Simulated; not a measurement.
# GaN: one candidate of a structure search

The task: take a trial cell of GaN to zero force and stress.

Method: DFT PBE, scalar-relativistic, plane waves, PAW.

## Step 1: The system as given

It takes space group P6/mmm (No. 191, hexagonal). Conventional cell: a = 2.235 Å, b = 2.235 Å, c = 5.626 Å, α = 90.00°, β = 90.00°, γ = 120.00°. Ga (site symmetry 6/mmm) has 6 Ga at 2.23 Å as nearest neighbours. N (site symmetry 6/mmm) is surrounded by 6 N at 2.23 Å.

As a file:

```xyz
2
Lattice="2.2350 0.0000 0.0000 -1.1175 1.9355 0.0000 0.0000 0.0000 5.6256" Properties=species:S:1:pos:R:3 pbc="T T T"
Ga    0.0000    0.0000    2.8128
N     0.0000    0.0000    0.0000
```

The cell is invented: random cell by space group and Wyckoff sites (P6/mmm, No. 191). Its size is a rough estimate.

## Step 2: The guess as it stands, on a coarse mesh

Input file input.yaml:

```yaml
crystal:
  lattice:
    - [2.23495199, 0.0, 0.0]
    - [-1.117476, 1.9355252, 0.0]
    - [0.0, 0.0, 5.62555173]
  atoms:
    - { symbol: Ga, position: [0.0, 0.0, 0.5] }
    - { symbol: "N", position: [0.0, 0.0, 0.0] }
basis:
  ecutwfc: 420
kpoints:
  mp_grid: { grid: [12, 12, 4] }
hamiltonian:
  xc: pbe
scf:
  occupations: { method: gaussian, width: 0.1 }
  lower_state_search: "off"
output:
  forces: true
  stress: true
  eigenvalues: true
```

Command:

```sh
dft run input.yaml --threads 1 --pin off --max-ram 2048MiB --backend cpu --events-out ev --progress --plain --runs-dir out
```

Standard output, shortened:

```text
[...]
SCF converged after 7 iterations
Free energy (F): -4161.309387 eV
[...]
E sigma→0 (E₀):  -4161.306059 eV
Entropy (-TS):   -0.006656 eV (-3.328 meV/atom)
Fermi energy:    9.726825 eV
[...]
--- Forces (eV/Å), atoms counted from 1 ---
  atom   1  Ga     0.00000000    -0.00000000     0.00000000
  atom   2  N     -0.00000000     0.00000000     0.00000000
[...]
--- Stress (GPa, compression-positive) ---
       53.721176      -0.000000      -0.000000
       -0.000000      53.721176      -0.000000
       -0.000000      -0.000000     -32.023194
  P = ⅓ Tr σ = 25.1397 GPa (251.397 kbar)
--- Band table (eV; the first three rows and the last of 57) ---
  k-point 0: bands = ["-7.8881", "-6.9915", "-6.9915", "-6.4505", "-6.0484", "-6.0484", "-2.9352", "3.6785", "10.2050", "13.9102", "13.9102", "18.3164", "28.9311"]
[...]
```

Wall time 1.1 s (1 thread of Arm Neoverse V2, shared host); peak memory 0.28 GiB.

From the probe: pressure 25.1 GPa, largest force 0.00 eV/Å, gap on this mesh none (metal). A cheap, loose relaxation comes first.

## Step 3: Spin check on a coarse mesh

input.yaml, as its differences from that of step 2:

```diff
@@ -7,3 +7,3 @@
     - { symbol: Ga, position: [0.0, 0.0, 0.5] }
-    - { symbol: "N", position: [0.0, 0.0, 0.0] }
+    - { symbol: "N", position: [0.0, 0.0, 0.0], spin: 1.0 }
 basis:
@@ -21 +21,4 @@
   eigenvalues: true
+  populations: true
+magnetization:
+  spin_polarized: true
```

Command:

```sh
dft run input.yaml --threads 1 --pin off --max-ram 2048MiB --backend cpu --events-out ev --progress --plain --runs-dir out
```

Standard output, shortened:

```text
[...]
SCF converged after 20 iterations
Magnetization: 0.0935 μB (9.0468 up, 8.9532 down)
Absolute magnetization: 0.1015 μB (∫|ρ↑−ρ↓|, with the PAW one-centre terms)
Spin contamination: 0.0023 ħ² per cell (⟨S²⟩ above its minimum at these occupations)
Per-site moments (μB) at R_I (Å): [(-0.0016700428334667729, 0.921917695975363), (0.08499572481890451, 0.921917695975363)]
Free energy (F): -4161.309939 eV
[...]
       -0.000000      -0.000000     -31.354047
  P = ⅓ Tr σ = 25.2001 GPa (252.001 kbar)
--- Band table (eV; the first three rows and the last of 114) ---
  k-point 0 ↑: bands = ["-7.8904", "-6.9940", "-6.9940", "-6.4998", "-6.0501", "-6.0501", "-2.9393", "3.6356", "10.1377", "13.8664", "13.8664", "18.3058", "28.8760", "33.0444"]
[...]
--- Löwdin populations: 2 sites ---
  site symbol       q [e]    m [muB]
     0     Ga     12.7216    -0.0057
     1      N      5.1938     0.0997
  spilling = 0.004699 (of n_electrons = 18.000000)
```

Wall time 4.5 s (1 thread of Arm Neoverse V2, shared host); peak memory 0.28 GiB.

By site:

| atom | moment in the atom's sphere (μB) | Löwdin electrons |
| --- | --- | --- |
| Ga1 | 0.00 | 12.72 |
| N2 | 0.08 | 5.19 |

The same cell is solved with trial moments on N. The largest site moment that stays is 0.08 μB and the cell's total 0.09 μB. The workflow keeps spin only above 0.25 μB on a site, so the next run goes without spin.

## Step 4: Coarse relaxation

input.yaml, as its differences from that of step 3:

```diff
@@ -7,3 +7,3 @@
     - { symbol: Ga, position: [0.0, 0.0, 0.5] }
-    - { symbol: "N", position: [0.0, 0.0, 0.0], spin: 1.0 }
+    - { symbol: "N", position: [0.0, 0.0, 0.0] }
 basis:
@@ -21,4 +21,6 @@
   eigenvalues: true
-  populations: true
-magnetization:
-  spin_polarized: true
+relax:
+  adjacent_minimum: "off"
+  f_tol: 0.04
+  max_steps: 70
+  cell: { stress_tol: 0.4 }
```

Command:

```sh
dft run input.yaml --threads 1 --pin off --max-ram 2048MiB --backend cpu --events-out ev --progress --plain --runs-dir out
```

Standard output:

```text
Warning: RAYON_NUM_THREADS=1 ignored (pool sized by the plan → 1); use --threads N
Engine: dft, aarch64-unknown-linux-gnu
Pseudopotentials: kind: paw
Pseudopotential: Ga, paw, valence charge 13, recommended cutoff 420 eV (normal), Ga.paw
Pseudopotential: N, paw, valence charge 5, recommended cutoff 420 eV (normal), N.paw
Functional definition: PBE
  parameter kappa = 0.804
  parameter beta = 0.06672455060314922
  exchange = pbe_x(kappa = kappa, mu = beta*pi^2/3)
  correlation = pbe_c(beta = beta)
Crystal: 2 atoms, lattice volume = 24.335 Å³
Basis set: ecut = 420 eV, 475 PW (Γ), exchange–correlation on 30×30×80 points (8 copies of the dense FFT grid, shifted against one another)
Bands: 13, of which v1, the nominal top of the filled ones, is band 9 counted from 1 (8 counted from 0)
Symmetry: 24 space group operations
Space group: P6/mmm (ITA 191), of the structure as read, at distance tolerance 2.9e-5 Å
k-points: 57 of 576
Non-local potential: Ga, projectors of the file, l = 0: 2, l = 1: 2, l = 2: 3, l = 3: 1
Non-local potential: N, projectors of the file, l = 0: 2, l = 1: 2, l = 2: 1
PAW form: soft (Blöchl's): semilocal exchange-correlation on the pseudo side does not see the compensation charge
PAW one-centre angular grid: Ga, 590 points (default); XC on 64 Gauss nodes
PAW one-centre angular grid: N, 110 points (default); XC on 64 Gauss nodes
Initial density: superposition of atomic densities (neutral atoms: chi_scale 0, normalization atom), corrected by the library's trained network
Initial wavefunctions: pseudopotential atomic-orbital guess
Functional: x = pbe(κ = 0.804, μ = 0.2195149727645171), c = pbe(β = 0.06672455060314922)
SCF iter   1: F=—  HF=-4161.326817 eV  |F-HF|=—  |Δ(HF+E_count)|=         —  Δρ=1.40e-2  dr2=1.26e-1  ethr=1.77e-3  ⟨swp⟩=5.0  Hψ=4100  notcnv=0
preconditioner: auto → none  [metal: Δε(μ)=0.043 eV  Ē_g=17.685 eV  σ=0.100 eV  W_gap=0.24  n_scr=4 (ndim 8)  ℏωp=31.9 eV  f_vac=0.000  D(μ)=1.22/eV (n_scr^D=4)  sad-step TF]
SCF iter   2: F=—  HF=-4161.320704 eV  |F-HF|=—  |Δ(HF+E_count)|=   6.11e-3  Δρ=1.02e-2  dr2=9.02e-2  ethr=7.00e-4  ⟨swp⟩=1.9  Hψ=1290  notcnv=0  defer=4
SCF iter   3: F=—  HF=-4161.309784 eV  |F-HF|=—  |Δ(HF+E_count)|=   1.09e-2  Δρ=3.30e-3  dr2=3.41e-3  ethr=5.01e-4  ⟨swp⟩=1.0  Hψ=736  notcnv=0  defer=4
SCF iter   4: F=—  HF=-4161.309312 eV  |F-HF|=—  |Δ(HF+E_count)|=   4.72e-4  Δρ=1.89e-3  dr2=3.15e-4  ethr=1.89e-5  ⟨swp⟩=2.0  Hψ=1431  notcnv=0  defer=4
SCF iter   5: F=—  HF=-4161.309361 eV  |F-HF|=—  |Δ(HF+E_count)|=   4.88e-5  Δρ=5.16e-4  dr2=2.08e-5  ethr=1.75e-6  ⟨swp⟩=2.0  Hψ=1064  notcnv=0  defer=4
SCF iter   6: F=—  HF=-4161.309386 eV  |F-HF|=—  |Δ(HF+E_count)|=   2.56e-5  Δρ=7.88e-5  dr2=5.80e-7  ethr=1.16e-7  ⟨swp⟩=2.1  Hψ=1068  notcnv=0  defer=4
SCF iter   7: F=-4161.309387 eV  HF=-4161.309387 eV  |F-HF|=2.37e-9  |Δ(HF+E_count)|=   3.07e-7  Δρ=3.46e-6  dr2=4.99e-9  ethr=5.56e-10  ⟨swp⟩=5.4  Hψ=3517  notcnv=0
SCF 1 converged in 7 iterations: F = -4161.309387 eV  dr2 = 4.99e-9
relax step   1: F+E_penalty+E_count = -4161.30938651 eV  Δ(F+E_penalty+E_count) = +0.000e0 eV  max|allowed force component| = 8.217e-33 eV/Å  Δτ_max = 0.0000 Å  P = +25.140 GPa  Ω = 24.335 Å³  (7 SCF iters, dr2 threshold 1.00e-7 eV, accepted)
Crystal: 2 atoms, lattice volume = 24.775 Å³
Basis set: ecut = 420 eV, 473 PW (Γ), exchange–correlation on 30×30×80 points (8 copies of the dense FFT grid, shifted against one another)
Initial density: handed on by an earlier stage of this run
Initial wavefunctions: those handed on with the density
iter 1 solved again at ethr=1.28e-3 eV; its pass at ethr=3.10e-3 eV (dr2=2.30e-1 eV) is discarded
SCF iter   1: F=—  HF=-4162.097344 eV  |F-HF|=—  |Δ(HF+E_count)|=         —  Δρ=1.57e-2  dr2=2.30e-1  ethr=1.28e-3  ⟨swp⟩=1.0  Hψ=5909  notcnv=0
preconditioner: auto → none  [metal: Δε(μ)=0.037 eV  Ē_g=17.213 eV  σ=0.100 eV  W_gap=0.20  n_scr=4 (ndim 8)  ℏωp=31.7 eV  f_vac=0.000  D(μ)=0.52/eV (n_scr^D=2)]
SCF iter   2: F=—  HF=-4162.069927 eV  |F-HF|=—  |Δ(HF+E_count)|=   2.74e-2  Δρ=5.69e-3  dr2=1.70e-2  ethr=1.28e-3  ⟨swp⟩=2.0  Hψ=885  notcnv=0
SCF iter   3: F=—  HF=-4162.067949 eV  |F-HF|=—  |Δ(HF+E_count)|=   1.98e-3  Δρ=2.19e-3  dr2=1.39e-3  ethr=9.42e-5  ⟨swp⟩=2.2  Hψ=1562  notcnv=0
SCF iter   4: F=—  HF=-4162.067522 eV  |F-HF|=—  |Δ(HF+E_count)|=   4.27e-4  Δρ=1.26e-3  dr2=1.56e-4  ethr=7.74e-6  ⟨swp⟩=2.0  Hψ=1044  notcnv=0
SCF iter   5: F=—  HF=-4162.067599 eV  |F-HF|=—  |Δ(HF+E_count)|=   7.71e-5  Δρ=3.72e-4  dr2=3.49e-5  ethr=8.65e-7  ⟨swp⟩=2.9  Hψ=1227  notcnv=0
SCF iter   6: F=—  HF=-4162.067589 eV  |F-HF|=—  |Δ(HF+E_count)|=   9.38e-6  Δρ=1.25e-4  dr2=4.19e-6  ethr=1.94e-7  ⟨swp⟩=2.0  Hψ=1089  notcnv=0
SCF iter   7: F=-4162.067588 eV  HF=-4162.067588 eV  |F-HF|=1.67e-7  |Δ(HF+E_count)|=   1.02e-6  Δρ=2.74e-5  dr2=1.60e-7  ethr=1.11e-9  ⟨swp⟩=4.1  Hψ=3717  notcnv=0
SCF 2 converged in 7 iterations: F = -4162.067588 eV  dr2 = 1.60e-7
relax step   2: F+E_penalty+E_count = -4162.06758823 eV  Δ(F+E_penalty+E_count) = -7.582e-1 eV  max|allowed force component| = 1.592e-32 eV/Å  Δτ_max = 0.0000 Å  P = +11.888 GPa  Ω = 24.775 Å³  energy of the carried Pulay correction = -7.150e-4 eV  (7 SCF iters, dr2 threshold 2.00e-7 eV, accepted)
Crystal: 2 atoms, lattice volume = 24.718 Å³
iter 1 solved again at ethr=3.75e-4 eV; its pass at ethr=3.10e-3 eV (dr2=6.75e-2 eV) is discarded
SCF iter   1: F=—  HF=-4162.614715 eV  |F-HF|=—  |Δ(HF+E_count)|=         —  Δρ=9.94e-3  dr2=6.74e-2  ethr=3.75e-4  ⟨swp⟩=1.6  Hψ=6297  notcnv=0
preconditioner: auto → none  [metal: Δε(μ)=0.081 eV  Ē_g=17.129 eV  σ=0.100 eV  W_gap=0.39  n_scr=4 (ndim 8)  ℏωp=31.7 eV  f_vac=0.000  D(μ)=1.00/eV (n_scr^D=4)]
SCF iter   2: F=—  HF=-4162.606550 eV  |F-HF|=—  |Δ(HF+E_count)|=   8.16e-3  Δρ=4.15e-3  dr2=8.31e-3  ethr=3.74e-4  ⟨swp⟩=1.6  Hψ=803  notcnv=0
SCF iter   3: F=—  HF=-4162.605513 eV  |F-HF|=—  |Δ(HF+E_count)|=   1.04e-3  Δρ=1.08e-3  dr2=1.07e-4  ethr=4.62e-5  ⟨swp⟩=2.3  Hψ=1170  notcnv=0
SCF iter   4: F=—  HF=-4162.605420 eV  |F-HF|=—  |Δ(HF+E_count)|=   9.25e-5  Δρ=4.95e-4  dr2=2.53e-5  ethr=5.95e-7  ⟨swp⟩=2.9  Hψ=1467  notcnv=0
SCF iter   5: F=—  HF=-4162.605474 eV  |F-HF|=—  |Δ(HF+E_count)|=   5.38e-5  Δρ=2.12e-4  dr2=3.10e-5  ethr=1.41e-7  ⟨swp⟩=2.0  Hψ=1249  notcnv=0
SCF iter   6: F=—  HF=-4162.605469 eV  |F-HF|=—  |Δ(HF+E_count)|=   4.69e-6  Δρ=3.96e-5  dr2=5.03e-7  ethr=1.41e-7  ⟨swp⟩=1.0  Hψ=741  notcnv=0
SCF iter   7: F=-4162.605469 eV  HF=-4162.605469 eV  |F-HF|=3.38e-8  |Δ(HF+E_count)|=   7.48e-8  Δρ=9.30e-6  dr2=2.84e-8  ethr=1.11e-9  ⟨swp⟩=7.2  Hψ=4146  notcnv=0
SCF 3 converged in 7 iterations: F = -4162.605469 eV  dr2 = 2.84e-8
relax step   3: F+E_penalty+E_count = -4162.60546909 eV  Δ(F+E_penalty+E_count) = -5.379e-1 eV  max|allowed force component| = 3.338e-32 eV/Å  Δτ_max = 0.0000 Å  P = +4.228 GPa  Ω = 24.718 Å³  energy of the carried Pulay correction = -1.937e-4 eV  (7 SCF iters, dr2 threshold 2.00e-7 eV, accepted)
[... from here on, the SCF cycles and remarks between the steps are left out ...]
relax step   4: F+E_penalty+E_count = -4163.00803665 eV  Δ(F+E_penalty+E_count) = -4.026e-1 eV  max|allowed force component| = 1.541e-33 eV/Å  Δτ_max = 0.0000 Å  P = +1.022 GPa  Ω = 24.219 Å³  energy of the carried Pulay correction = +1.428e-3 eV  (7 SCF iters, dr2 threshold 2.00e-7 eV, accepted)
relax step   5: F+E_penalty+E_count = -4163.29994109 eV  Δ(F+E_penalty+E_count) = -2.919e-1 eV  max|allowed force component| = 4.622e-32 eV/Å  Δτ_max = 0.0000 Å  P = +1.671 GPa  Ω = 23.503 Å³  energy of the carried Pulay correction = +3.631e-3 eV  (6 SCF iters, dr2 threshold 2.00e-7 eV, accepted)
relax step   6: F+E_penalty+E_count = -4163.50218473 eV  Δ(F+E_penalty+E_count) = -2.022e-1 eV  max|allowed force component| = 1.027e-33 eV/Å  Δτ_max = 0.0000 Å  P = +3.647 GPa  Ω = 22.835 Å³  energy of the carried Pulay correction = +5.762e-3 eV  (6 SCF iters, dr2 threshold 2.00e-7 eV, accepted)
relax step   7: F+E_penalty+E_count = -4163.54825994 eV  Δ(F+E_penalty+E_count) = -4.608e-2 eV  max|allowed force component| = 1.643e-32 eV/Å  Δτ_max = 0.0000 Å  P = +9.933 GPa  Ω = 22.397 Å³  energy of the carried Pulay correction = +7.328e-3 eV  (7 SCF iters, dr2 threshold 2.00e-7 eV, accepted)
relax step   8: F+E_penalty+E_count = -4163.58524845 eV  Δ(F+E_penalty+E_count) = -3.699e-2 eV  max|allowed force component| = 1.027e-32 eV/Å  Δτ_max = 0.0000 Å  P = +1.034 GPa  Ω = 23.348 Å³  energy of the carried Pulay correction = +4.616e-3 eV  (6 SCF iters, dr2 threshold 2.00e-7 eV, accepted)
relax step   9: F+E_penalty+E_count = -4163.58812809 eV  Δ(F+E_penalty+E_count) = -2.880e-3 eV  max|allowed force component| = 2.677e-32 eV/Å  Δτ_max = 0.0000 Å  P = +1.612 GPa  Ω = 23.323 Å³  energy of the carried Pulay correction = +4.724e-3 eV  (6 SCF iters, dr2 threshold 2.00e-7 eV, accepted)
relax step  10: F+E_penalty+E_count = -4163.58908353 eV  Δ(F+E_penalty+E_count) = -9.554e-4 eV  max|allowed force component| = 2.029e-32 eV/Å  Δτ_max = 0.0000 Å  P = +0.102 GPa  Ω = 23.579 Å³  energy of the carried Pulay correction = +4.062e-3 eV  (6 SCF iters, dr2 threshold 2.00e-7 eV, accepted)
relax step  11: F+E_penalty+E_count = -4163.65272623 eV  Δ(F+E_penalty+E_count) = -6.364e-2 eV  max|allowed force component| = 4.686e-33 eV/Å  Δτ_max = 0.0000 Å  P = +3.002 GPa  Ω = 23.579 Å³  stress off target by 4.60e0 GPa  SCF on the basis re-selected at this cell (its energy is not comparable with the rows above)  (6 SCF iters)
relax step  12: F+E_penalty+E_count = -4163.66306299 eV  Δ(F+E_penalty+E_count) = -1.034e-2 eV  max|allowed force component| = 4.892e-32 eV/Å  Δτ_max = 0.0000 Å  P = +0.754 GPa  Ω = 24.185 Å³  energy of the carried Pulay correction = -1.575e-3 eV  (6 SCF iters, dr2 threshold 2.00e-7 eV, accepted)
relax step  13: F+E_penalty+E_count = -4163.66312263 eV  Δ(F+E_penalty+E_count) = -5.964e-5 eV  max|allowed force component| = 1.733e-32 eV/Å  Δτ_max = 0.0000 Å  P = -0.032 GPa  Ω = 24.392 Å³  energy of the carried Pulay correction = -2.111e-3 eV  (6 SCF iters, dr2 threshold 2.00e-7 eV, accepted)
iter 1 solved again at ethr=5.54e-8 eV; its pass at ethr=3.10e-3 eV (dr2=9.96e-6 eV) is discarded
SCF iter   1: F=—  HF=-4163.665133 eV  |F-HF|=—  |Δ(HF+E_count)|=         —  Δρ=6.51e-4  dr2=3.42e-6  ethr=5.54e-8  ⟨swp⟩=3.0  Hψ=5611  notcnv=0
preconditioner: auto → none  [insulator: Δε(μ)=0.102 eV  Ē_g=17.126 eV  σ=0.100 eV  W_gap=0.53  n_scr=2 (ndim 8)  ℏωp=31.9 eV  f_vac=0.000  D(μ)=0.75/eV (n_scr^D=2)  ε∞_Penn≈4.5]
SCF iter   2: F=—  HF=-4163.665520 eV  |F-HF|=—  |Δ(HF+E_count)|=   3.88e-4  Δρ=3.25e-4  dr2=7.99e-7  ethr=1.90e-8  ⟨swp⟩=2.8  Hψ=1272  notcnv=0
SCF iter   3: F=—  HF=-4163.665645 eV  |F-HF|=—  |Δ(HF+E_count)|=   1.25e-4  Δρ=4.89e-5  dr2=5.62e-8  ethr=4.44e-9  ⟨swp⟩=2.0  Hψ=1217  notcnv=0
SCF iter   4: F=—  HF=-4163.665647 eV  |F-HF|=—  |Δ(HF+E_count)|=   2.44e-6  Δρ=9.24e-6  dr2=2.48e-9  ethr=3.12e-10  ⟨swp⟩=2.0  Hψ=1222  notcnv=0
iter 5 did not close the SCF: its close was put off for the readings that it lacked (scf_convergence_deferred on its scf_iter line)
SCF iter   5: F=-4163.665647 eV  HF=-4163.665647 eV  |F-HF|=3.61e-10  |Δ(HF+E_count)|=   7.86e-8  Δρ=9.12e-7  dr2=3.69e-11  ethr=1.38e-11  ⟨swp⟩=2.0  Hψ=1226  notcnv=0
SCF iter   6: F=-4163.665647 eV  HF=-4163.665647 eV  |F-HF|=9.09e-13  |Δ(HF+E_count)|=  3.77e-10  Δρ=8.19e-8  dr2=8.18e-13  ethr=1.00e-12  ⟨swp⟩=1.9  Hψ=2277  notcnv=0
SCF 14 converged in 6 iterations: F = -4163.665647 eV  dr2 = 8.18e-13
relax step  14: F+E_penalty+E_count = -4163.66564733 eV  Δ(F+E_penalty+E_count) = -2.525e-3 eV  max|allowed force component| = 5.136e-33 eV/Å  Δτ_max = 0.0000 Å  P = +0.101 GPa  Ω = 24.392 Å³  stress off target by 1.10e-1 GPa  SCF on the basis re-selected at this cell (its energy is not comparable with the rows above)  (6 SCF iters)
basis re-selected at this cell: Δ(F+E_penalty+E_count) = -2.525e-3 eV, ΔP = +0.133 GPa vs the last step (what re-selecting the basis moved, of the pressure what is left beyond the Pulay correction that the steps carried, after the strain that the cell walked since its last selection, with what the two solves' SCF thresholds leave and, on support functions, any second-order correction that the steps lacked; it is no measure of the basis error at this ecutwfc). This SCF's stress stands 1.10e-1 GPa from its target on what of the cell is left free (relax.cell.stress_tol is 4.00e-1 GPa) and its largest allowed force component is 5.14e-33 eV/Å (relax.f_tol is 4.00e-2 eV/Å): within both
SCF converged after 6 iterations
Free energy (F): -4163.665647 eV
Harris-Foulkes:  -4163.665647 eV  (|F-HF|=9.09e-13)
Internal energy: -4163.661923 eV  (E = F + TS)
E sigma→0 (E₀):  -4163.663785 eV
Entropy (-TS):   -0.003724 eV (-1.862 meV/atom)
Fermi energy:    9.254151 eV
--- Per-component energies (eV) ---
  E_band       = -24.684716
  E_kinetic    = 237.924651
  E_local      = -1968.477034  (includes V_loc(G=0)·N_el)
  E_nonlocal   = 472.237507
  E_hartree    = 897.098186
  E_xc         = -126.772919
  E_vxc        = -131.233693  (∫ρ·V_xc dr)
  E_paw        = -2115.078363  (= ΣΔE_a)
  E_vpaw       = -429.332432  (= ΣTr[D̂ρ^β])
  E_aug_tail   = -0.000071  (compensation charges beyond the density's cutoff)
  E_ewald      = -1560.593881
  E_smearing   = -0.003724  (= −TS)
  E_closure    = 0.000000  (closes the sum)
  Σ components = -4163.665647   (vs F -4163.665647, Δ=0.00e0)
--- Forces (eV/Å), atoms counted from 1 ---
  atom   1  Ga     0.00000000    -0.00000000     0.00000000
  atom   2  N     -0.00000000     0.00000000     0.00000000
  max |Σ_I F_I| component: 2.05e-33 eV/Å
--- Stress (GPa, compression-positive) ---
        0.110330       0.000000      -0.000000
        0.000000       0.110330       0.000000
       -0.000000       0.000000       0.083715
  P = ⅓ Tr σ = 0.1015 GPa (1.015 kbar)
--- Band table (eV; the first three rows and the last of 57) ---
  k-point 0: bands = ["-6.8027", "-5.3201", "-5.3201", "-5.1213", "-4.9111", "-4.9111", "2.6340", "3.6124", "10.7758", "10.7758", "18.4062", "23.7131", "27.4361"]
  k-point 1: bands = ["-6.4329", "-5.3199", "-5.3199", "-5.1977", "-4.9157", "-4.9157", "-0.1052", "7.2209", "10.8364", "10.8364", "16.6355", "24.3442", "26.7772"]
  k-point 2: bands = ["-5.7569", "-5.5095", "-5.3197", "-5.3197", "-4.9203", "-4.9203", "-1.4584", "10.3390", "10.8978", "10.8978", "14.0353", "24.8354", "26.2316"]
  k-point 56: bands = ["-5.1956", "-5.1956", "-5.1688", "-5.1688", "-5.1297", "-3.0879", "5.2832", "6.8509", "6.8509", "9.6731", "9.6731", "15.7801", "21.3830"]
--- Relaxed structure (12 steps of the walk, 12 accepted, 2 SCFs on fresh bases) ---
  F+E_penalty+E_count = -4163.66564733 eV   max|allowed force component| = 5.136e-33 eV/Å   (the final SCF, on the basis selected at the relaxed cell)
  cell:  # Å, volume = 24.3918 Å³
    - [2.627243438002175, 3.393450414541115e-9, 5.294803782282968e-27]
    - [-1.3136217219399013, 2.275259557539125, 3.550088563487945e-18]
    - [4.439784011439047e-33, 1.0318236557731241e-17, 4.080492512001421]
  atoms:
    - { symbol: Ga, position: [-1.925929944387236e-34, 0.0, 0.49999999999999994] }
    - { symbol: N, position: [9.321046419576316e-36, -1.554754010737909e-36, 2.897817305224548e-70] }
```

Wall time 18 s (1 thread of Arm Neoverse V2, shared host); peak memory 0.29 GiB.

Step by step:

```
step  energy from step 1 (eV/cell)  largest force component (eV/Å)  pressure (GPa)  volume (Å³)
   1                        0.0000                          0.0000           25.14        24.34
   2                       -0.7582                          0.0000           11.89        24.77
   3                       -1.2961                          0.0000            4.23        24.72
   4                       -1.6986                          0.0000            1.02        24.22
   5                       -1.9906                          0.0000            1.67        23.50
   6                       -2.1928                          0.0000            3.65        22.84
   7                       -2.2389                          0.0000            9.93        22.40
   8                       -2.2759                          0.0000            1.03        23.35
   9                       -2.2787                          0.0000            1.61        23.32
  10                       -2.2797                          0.0000            0.10        23.58
  11                       -2.3433                          0.0000            3.00        23.58
  12                       -2.3537                          0.0000            0.75        24.19
  13                       -2.3537                          0.0000           -0.03        24.39
  14                       -2.3563                          0.0000            0.10        24.39
```

Step 1 is the start. Steps 11, 14 each repeat the geometry before them on a plane-wave basis chosen anew, so the energy can jump there without any move.

|  | before | after | change |
| --- | --- | --- | --- |
| a (Å) | 2.235 | 2.627 | +17.6 % |
| b (Å) | 2.235 | 2.627 | +17.6 % |
| c (Å) | 5.626 | 4.080 | -27.5 % |
| volume (Å³/atom) | 12.17 | 12.20 | +0.2 % |
| shortest distance (Å) | 2.235 | 2.040 | -8.7 % |
| space group (0.01 Å) | P6/mmm | P6/mmm | same |

Forces and stress were held to the start's 24 operations: a distortion of lower symmetry was not tested.

[end of part 1 of 3]
